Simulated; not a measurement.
This script for a short molecular-dynamics run of BBrH2S2, SMILES SB(S)Br with the program, Python API holds a mistake.

The script, `run_md.py`:
```python
'''Molecular dynamics of one BBrH2S2 molecule.'''

import dft as az
import numpy as np

GEOMETRY = '''
S    -0.74290    1.48710   -0.27630
B    -0.21250   -0.23400    0.01170
S     1.59340   -0.59210    0.19950
Br   -1.46530   -1.70870    0.11520
H    -0.69190    1.37130   -1.70110
H     1.56130   -0.38750    1.60480
'''


def main() -> None:
    system = az.Crystal.molecule()
    for line in GEOMETRY.strip().splitlines():
        symbol, *xyz = line.split()
        system = system.atom(symbol, [float(v) for v in xyz])

    job = system.calculation()
    job = job.basis(gaussian='def2-SVP')
    job = job.functional('B3LYP')
    job = job.spin('collinear', total=1)
    job = job.md('nvt_langevin', timestep=0.5, steps=20, temperature=800, initial_velocities='maxwell_boltzmann', seed=9, friction=0.05)
    frames = []
    job.session().plan().execute(on_event=lambda e: frames.append(e['data']) if e['event'] == 'md_step' else None)
    print('t (fs)   E_pot (eV)      E_kin (eV)   T (K)   d(0-1) (A)')
    for f in frames[::1]:
        xyz = np.array(f['positions_ang'])
        print(f'{f["time_fs"]:6.2f} {f["lagrangian_ev"]:14.5f} {f["e_kin_ev"]:10.5f} {f["temperature_k"]:8.1f} {np.linalg.norm(xyz[0] - xyz[1]):9.4f}')
    print('mean temperature', round(float(np.mean([f['temperature_k'] for f in frames])), 1), 'K')


if __name__ == '__main__':
    main()
```

Output of `python run_md.py`:
```text
Traceback (most recent call last):
  File "run_md.py", line 37, in <module>
    main()
    ~~~~^^
  File "run_md.py", line 28, in main
    job.session().plan().execute(on_event=lambda e: frames.append(e['data']) if e['event'] == 'md_step' else None)
    ~~~~~~~~~~~^^
  ...
dft.GaussianBasisError: a molecule whose nuclei and cores have a total charge of 74 cannot have a net charge of 0 together with 1 unpaired electrons
```
(Library frames cut from the traceback.)

Why does it end like this?

The fault: the count of unpaired electrons doesn't fit the count of electrons. Mended:

```diff
--- before
+++ after
@@ -24,3 +24,2 @@
     job = job.functional('B3LYP')
-    job = job.spin('collinear', total=1)
     job = job.md('nvt_langevin', timestep=0.5, steps=20, temperature=800, initial_velocities='maxwell_boltzmann', seed=9, friction=0.05)
```

The mended script runs so:

```console
$ python run_md.py
t (fs)   E_pot (eV)      E_kin (eV)   T (K)   d(0-1) (A)
  0.00   -92413.23339    0.51704    666.7    1.8239
  0.50   -92413.23280    0.58627    755.9    1.8212
  1.00   -92413.23716    0.53907    695.1    1.8191
  1.50   -92413.24867    0.54165    698.4    1.8179
  2.00   -92413.26186    0.64105    826.6    1.8167
  2.50   -92413.27572    0.71101    916.8    1.8144
  3.00   -92413.28979    0.82180   1059.6    1.8119
  3.50   -92413.29692    0.87331   1126.0    1.8096
  4.00   -92413.29248    0.89480   1153.7    1.8081
  4.50   -92413.28280    0.93996   1212.0    1.8077
  5.00   -92413.26931    0.85026   1096.3    1.8074
  5.50   -92413.25622    0.87589   1129.4    1.8063
  6.00   -92413.24465    0.87639   1130.0    1.8051
  6.50   -92413.23451    0.94885   1223.4    1.8040
  7.00   -92413.22551    1.02254   1318.5    1.8030
  7.50   -92413.21595    1.06607   1374.6    1.8013
  8.00   -92413.20838    1.00575   1296.8    1.7989
  8.50   -92413.20435    1.07005   1379.7    1.7968
  9.00   -92413.21639    1.15078   1483.8    1.7965
  9.50   -92413.23984    1.19198   1536.9    1.7986
 10.00   -92413.25902    1.17100   1509.9    1.8015
mean temperature 1123.3 K
```

Reading the output:
- Total energies depend on the basis set; only differences at equal settings carry meaning.
- The trajectory is only some femtoseconds long, so its temperature is not equilibrated; where the script doesn't relax first, it starts from a rough generated geometry.
- b3lyp holds the VWN-RPA fit, as in Gaussian; the form of ORCA and Turbomole is b3lyp5.
- The printed temperature counts all 3N degrees of freedom under Langevin dynamics, so the first row lies under the target.
- Finished in 52 s on 1 thread of Intel(R) Xeon(R) 6975P-C (Granite Rapids) (shared host), peak memory 0.28 GiB.

(Lines on the test bed's own set-up are left out of the output.)
